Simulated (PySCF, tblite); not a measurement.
# CH10AsNSi3: geometry, infrared bands and NMR shifts

What infrared bands and NMR shifts should CH10AsNSi3 (`[SiH3][As]1[SiH2]CN[SiH2]1`) show?

Computed with tblite 0.8.0 and PySCF 2.14.0, with density-fitted response routines of our own, on a single molecule in the gas phase. Atoms count from 0, in the outputs and in this text.

## Step 1: Starting geometry

16 atoms, charge 0, multiplicity 1; geometry from: force field or distance geometry start.

Bonds of the start (Å): Si0–As1 2.32, As1–Si2 2.28, Si2–C3 1.87, C3–N4 1.48, N4–Si5 1.79, Si5–As1 2.32, Si0–H6 1.47, Si0–H7 1.47, Si0–H8 1.47, Si2–H9 1.47, Si2–H10 1.47, C3–H11 1.11, C3–H12 1.10, N4–H13 1.04, Si5–H14 1.47, Si5–H15 1.46.

## Step 2: Relaxing the molecule with GFN2-xTB

Job settings and geometry (Å):

```
{"job": {"kind": "relax", "xc": "GFN2-xTB", "basis": "xTB"}, "charge": 0, "multiplicity": 1}
Si     2.134800    -0.048800    -1.169900
As     1.347400     1.016100     0.739800
Si    -0.626000     1.590400    -0.256300
C     -1.667900     0.041200    -0.234900
N     -1.546900    -0.613500     1.087100
Si     0.190800    -0.864100     1.453400
H      1.067300    -0.866300    -1.772600
H      3.271200    -0.903000    -0.815800
H      2.563200     0.966100    -2.139500
H     -0.428000     2.058800    -1.633600
H     -1.302200     2.627500     0.544000
H     -2.731900     0.299600    -0.408100
H     -1.335800    -0.650500    -1.025100
H     -1.985600    -1.557000     1.014900
H      0.360200    -1.024500     2.908500
H      0.681700    -2.063000     0.773700
```

Launch:

```console
$ OMP_NUM_THREADS=1 python probes_run.py task.json out
```

One launch serves the whole session: the jobs run in the order shown.

Output:

```text
step      E/eV     max force
  0    -482.57829    1.696
  1    -482.66833    1.103
  2    -482.71922    0.466
  3    -482.74878    0.618
  4    -482.79830    0.631
  5    -482.83061    0.471
  6    -482.85140    0.414
  7    -482.87381    0.405
  8    -482.89407    0.399
  9    -482.90625    0.269
 10    -482.91373    0.241
 11    -482.92025    0.222
 12    -482.92766    0.317
 13    -482.93495    0.256
 14    -482.93983    0.145
 15    -482.94264    0.145
 16    -482.94516    0.155
 17    -482.94704    0.143
 18    -482.94808    0.077
 19    -482.94876    0.066
 20    -482.94952    0.073
 21    -482.95067    0.107
 22    -482.95240    0.146
 23    -482.95435    0.126
 24    -482.95600    0.122
 25    -482.95718    0.093
 26    -482.95817    0.079
 27    -482.95921    0.082
 28    -482.96023    0.084
 29    -482.96115    0.094
 30    -482.96203    0.083
 31    -482.96295    0.098
 32    -482.96380    0.070
 33    -482.96445    0.058
 34    -482.96491    0.047
 35    -482.96535    0.057
 36    -482.96585    0.056
 37    -482.96643    0.061
 38    -482.96695    0.055
 39    -482.96731    0.040
 40    -482.96752    0.034
 41    -482.96766    0.028
 42    -482.96776    0.026
 43    -482.96788    0.035
 44    -482.96802    0.038
 45    -482.96816    0.028
 46    -482.96825    0.023
 47    -482.96830    0.013
 48    -482.96833    0.016
 49    -482.96835    0.013
 50    -482.96838    0.014
 51    -482.96841    0.016
 52    -482.96845    0.017
 53    -482.96849    0.021
 54    -482.96852    0.019
 55    -482.96854    0.014
 56    -482.96857    0.015
 57    -482.96862    0.018
 58    -482.96869    0.027
 59    -482.96878    0.029
 60    -482.96887    0.022
 61    -482.96894    0.020
 62    -482.96902    0.028
 63    -482.96911    0.033
 64    -482.96918    0.022
 65    -482.96922    0.013
 66    -482.96926    0.017
 67    -482.96931    0.029
 68    -482.96937    0.036
 69    -482.96944    0.026
 70    -482.96948    0.016
 71    -482.96950    0.012
 72    -482.96953    0.017
 73    -482.96955    0.018
 74    -482.96958    0.015
 75    -482.96960    0.020
 76    -482.96963    0.019
 77    -482.96966    0.020
 78    -482.96969    0.016
 79    -482.96971    0.012
 80    -482.96973    0.008
```

Relaxation path: (not every step is listed)

| step | energy from step 0 (eV) | largest force (eV/Å) |
| --- | --- | --- |
| 0 | 0.0000 | 1.6957 |
| 1 | -0.0900 | 1.1030 |
| 2 | -0.1409 | 0.4661 |
| 3 | -0.1705 | 0.6176 |
| 4 | -0.2200 | 0.6312 |
| 5 | -0.2523 | 0.4709 |
| 6 | -0.2731 | 0.4141 |
| 7 | -0.2955 | 0.4047 |
| 8 | -0.3158 | 0.3988 |
| 14 | -0.3615 | 0.1452 |
| 20 | -0.3712 | 0.0726 |
| 26 | -0.3799 | 0.0793 |
| 32 | -0.3855 | 0.0703 |
| 38 | -0.3887 | 0.0550 |
| 44 | -0.3897 | 0.0384 |
| 50 | -0.3901 | 0.0143 |
| 56 | -0.3903 | 0.0154 |
| 62 | -0.3907 | 0.0277 |
| 68 | -0.3911 | 0.0361 |
| 74 | -0.3913 | 0.0152 |
| 75 | -0.3913 | 0.0195 |
| 76 | -0.3913 | 0.0189 |
| 77 | -0.3914 | 0.0195 |
| 78 | -0.3914 | 0.0158 |
| 79 | -0.3914 | 0.0115 |
| 80 | -0.3914 | 0.0083 |

Distances of close pairs at the start and the end, largest changes first:

| bond | before (Å) | after (Å) | change (Å) |
| --- | --- | --- | --- |
| N4–Si5 | 1.793 | 1.721 | -0.073 |
| Si2–C3 | 1.867 | 1.918 | +0.051 |
| As1–Si2 | 2.284 | 2.322 | +0.038 |
| C3–N4 | 1.480 | 1.445 | -0.035 |
| N4–H13 | 1.043 | 1.009 | -0.034 |
| Si5–H15 | 1.463 | 1.481 | +0.018 |
| C3–H11 | 1.109 | 1.093 | -0.016 |
| As1–Si5 | 2.320 | 2.334 | +0.014 |

The next job starts from the end point, and lists it.

## Step 3: Vibrational analysis with GFN2-xTB

Job settings and geometry (Å):

```
{"job": {"kind": "ir", "xc": "GFN2-xTB", "basis": "xTB"}, "charge": 0, "multiplicity": 1}
Si     2.266461    -0.046419    -1.211983
As     1.342364     0.933752     0.684098
Si    -0.652259     1.630968    -0.279293
C     -1.771111     0.074630    -0.199662
N     -1.404263    -0.727516     0.945512
Si     0.217461    -0.951750     1.475163
H      1.382581    -0.939606    -1.981376
H      3.444495    -0.849429    -0.846337
H      2.721143     0.991593    -2.149893
H     -0.623450     2.073695    -1.685041
H     -1.310892     2.699415     0.494980
H     -2.821900     0.360393    -0.108335
H     -1.681651    -0.497685    -1.135620
H     -2.058031    -1.475159     1.122346
H      0.118802    -1.050217     2.939517
H      0.822652    -2.217722     1.001656
```

Output:

```text
mode    cm-1     km/mol
  1      30.4      0.10
  2      72.5      0.24
  3      97.5      0.35
  4     112.1      0.22
  5     126.6      0.80
  6     206.2      3.45
  7     335.9      0.71
  8     349.0      4.96
  9     364.5      3.91
 10     375.1      8.45
 11     419.8     32.33
 12     438.1     51.01
 13     465.3     22.80
 14     470.2     19.97
 15     501.5     72.17
 16     552.6     12.75
 17     561.2     38.53
 18     634.0    115.17
 19     674.0    160.07
 20     718.6    360.81
 21     780.5    718.02
 22     784.3     73.63
 23     800.1     48.34
 24     801.4    320.52
 25     816.8    235.94
 26     819.7    156.27
 27     831.5    254.10
 28    1154.1     36.70
 29    1176.2     18.24
 30    1199.4     20.73
 31    1351.9     32.13
 32    1495.2      2.07
 33    2079.3    299.89
 34    2142.0    331.83
 35    2153.7    197.63
 36    2155.8    408.52
 37    2174.5    294.75
 38    2177.7    757.72
 39    2182.6     82.91
 40    2825.3     76.04
 41    2941.0     47.73
 42    3430.3      8.64
```

Which atoms move in the most intense modes:

| cm⁻¹ | km/mol | atoms |
| --- | --- | --- |
| 719 | 360.8 | C3 30 %, Si2 25 % |
| 780 | 718.0 | H8 23 %, H7 22 %, H6 13 % |
| 801 | 320.5 | H9 23 %, H10 20 %, H6 12 %, H7 11 % |
| 2079 | 299.9 | H15 93 % |
| 2142 | 331.8 | H10 46 %, H9 34 %, H6 12 % |
| 2156 | 408.5 | H6 74 %, H10 17 % |
| 2174 | 294.8 | H7 93 % |
| 2178 | 757.7 | H14 55 %, H8 34 % |

## Step 4: Nuclear shieldings: PBE0/pcSseg-1

Settings changed since step 3:

```diff
@@ -1,2 +1,2 @@
-{"job": {"kind": "ir", "xc": "GFN2-xTB", "basis": "xTB"}, "charge": 0, "multiplicity": 1}
+{"job": {"kind": "nmr", "xc": "PBE0", "basis": "pcSseg-1"}, "charge": 0, "multiplicity": 1}
 Si     2.266461    -0.046419    -1.211983
```

Level: GIAO PBE0/pcSseg-1 NMR shielding, non-relativistic, gas phase.

Output:

```text
coarse grid: 61592 points
cycle   1  E = -3202.1947940502  dE = -4.009e-01  |g| = 7.538e-01  |ddm| = 3.836e+00
cycle   2  E = -3202.1705114911  dE =  2.428e-02  |g| = 6.702e-01  |ddm| = 9.575e-01
cycle   3  E = -3202.2319422616  dE = -6.143e-02  |g| = 1.990e-01  |ddm| = 7.803e-01
cycle   4  E = -3202.2408026172  dE = -8.860e-03  |g| = 3.677e-02  |ddm| = 2.255e-01
cycle   5  E = -3202.2410078561  dE = -2.052e-04  |g| = 6.208e-03  |ddm| = 3.506e-02
cycle   6  E = -3202.2410158604  dE = -8.004e-06  |g| = 1.793e-03  |ddm| = 9.338e-03
final grid: 124776 points
cycle   7  E = -3202.2410585661  dE =  3.303e-07  |g| = 2.197e-03  |ddm| = 5.853e-03
cycle   8  E = -3202.2410577641  dE =  8.020e-07  |g| = 2.942e-03  |ddm| = 6.670e-03
cycle   9  E = -3202.2410599591  dE = -2.195e-06  |g| = 2.351e-04  |ddm| = 3.546e-03
cycle  10  E = -3202.2410599693  dE = -1.022e-08  |g| = 3.999e-05  |ddm| = 2.782e-04
cycle  11  E = -3202.2410599697  dE = -3.747e-10  |g| = 4.649e-06  |ddm| = 4.408e-05
converged SCF energy = -3202.2410599697

GIAO shielding tensors (ppm)
atom      isotropic    diamagn.    paramagn.     s11        s22        s33       span
  0 Si     428.977     879.463    -450.485    401.601    409.701    475.630     74.029
  1 As    2215.593    2882.916    -667.323   2072.337   2232.919   2341.522    269.185
  2 Si     381.607     879.813    -498.207    318.385    388.830    437.605    119.220
  3 C      152.572     248.766     -96.194    128.100    141.409    188.207     60.106
  4 N      247.090     321.878     -74.788    195.024    213.302    332.944    137.919
  5 Si     357.509     879.793    -522.283    276.437    357.659    438.433    161.996
  6 H       27.606      29.037      -1.431     22.655     26.256     33.906     11.252
  7 H       27.583      28.442      -0.859     23.235     24.611     34.901     11.666
  8 H       27.503      28.421      -0.918     23.226     24.615     34.668     11.442
  9 H       27.166      28.886      -1.720     23.206     24.714     33.578     10.373
 10 H       27.230      28.540      -1.310     22.390     24.313     34.987     12.598
 11 H       28.497      29.046      -0.549     22.836     26.828     35.827     12.990
 12 H       28.843      30.962      -2.119     23.803     26.227     36.500     12.697
 13 H       31.629      31.222       0.407     19.878     29.621     45.388     25.510
 14 H       26.225      28.737      -2.512     21.563     23.930     33.183     11.621
 15 H       26.204      29.324      -3.120     21.992     24.208     32.411     10.419
```

Wall time 55 s (1 thread of Arm Neoverse V1, shared host); peak memory 0.84 GiB.

The references, computed at this level on geometries of the same kind, shield at (ppm): ¹H TMS 31.72, ¹³C TMS 186.9, ²⁹Si TMS 349.2, ¹⁵N NH3 267.7, ⁷⁵As AsH3 1989. Their shielding less the atom's gives the shift. The references are single molecules in the gas phase, so shifts against H2O, NH3, PH3, H3PO4 or CFCl3 are not on the usual liquid scales and can be off by tens of ppm. Shifts against hydride references such as AlH4− lie on their own scale. Atoms listed in one row are averaged.

| atoms | environment | σ (ppm) | δ (ppm) |
| --- | --- | --- | --- |
| C3 | sp3 CH2 bonded to N and Si | 152.6 | 34.4 |
| H14, H15 | hydrogen on a silicon bonded to As, N, in a 5-membered ring | 26.21 | 5.50 |
| H9, H10 | hydrogen on a silicon bonded to C, As, in a 5-membered ring | 27.20 | 4.52 |
| H6, H7, H8 | hydrogen on a silicon bonded to As | 27.56 | 4.15 |
| H11, H12 | hydrogen on an sp3 CH2 bonded to N and Si | 28.67 | 3.05 |
| H13 | hydrogen on a nitrogen bonded to C, Si, in a 5-membered ring | 31.63 | 0.09 |
| Si5 | silicon bonded to As, N, 2 H, in a 5-membered ring | 357.5 | -8.4 |
| Si2 | silicon bonded to C, As, 2 H, in a 5-membered ring | 381.6 | -32.4 |
| Si0 | silicon bonded to As, 3 H | 429.0 | -79.8 |
| As1 | arsenic bonded to 3 Si, in a 5-membered ring | 2216 | -227 |
| N4 | nitrogen bonded to C, Si, H, in a 5-membered ring | 247.1 | 20.6 |

Charges from the same density, by scheme (e):

| atoms | Mulliken | IAO | Hirshfeld | ESP fit |
| --- | --- | --- | --- | --- |
| Si0 | 0.41 | 0.38 | 0.23 | 0.38 |
| As1 | -0.79 | -0.27 | -0.06 | -0.36 |
| Si2 | 0.59 | 0.55 | 0.27 | 0.47 |
| C3 | -0.30 | -0.41 | -0.12 | -0.19 |
| N4 | -0.67 | -0.68 | -0.25 | -0.71 |
| Si5 | 0.75 | 0.70 | 0.30 | 0.67 |

Mayer bond orders: Si0–As1 0.90, As1–Si2 0.91, Si2–C3 0.89, C3–N4 0.95, N4–Si5 1.01, Si5–As1 0.87.

Ring of atoms As1, Si2, C3, N4, Si5: NICS(0) -6.6, NICS(1) -3.8, NICS(1)zz -2.6 ppm (means of both faces).

## Step 5: Outcome

| quantity | value |
| --- | --- |
| strongest single infrared mode (GFN2-xTB) | 2178 cm⁻¹, 758 km/mol |
| zero-point energy (GFN2-xTB) | 62.6 kcal/mol |
| ¹³C shifts against TMS (PBE0/pcSseg-1) | 34.4 ppm |
| ¹H shifts against TMS (PBE0/pcSseg-1, means over atoms taken as alike) | 5.50, 4.52, 4.15, 3.05, 0.09 ppm |
| ²⁹Si shifts against TMS (PBE0/pcSseg-1) | -8.4, -32.4, -79.8 ppm |
| ⁷⁵As shifts against AsH3 (PBE0/pcSseg-1) | -227 ppm |
| ¹⁵N shifts against NH3 (PBE0/pcSseg-1) | 20.6 ppm |

Relaxing lowered the energy by 0.391 eV in 80 steps; the close pair that moved most is N4–Si5, from 1.793 to 1.721 Å. All 42 modes are real, so the xTB geometry is a minimum. Unscaled tight-binding wavenumbers are off by several per cent, some by more. Its intensities can rank the bands wrongly. At PBE0/pcSseg-1: The widest tensor belongs to As1: span 269 ppm, with a paramagnetic part of -667 ppm. Spin-orbit coupling is left out, which matters for shieldings and couplings at and beside the heavy atoms.
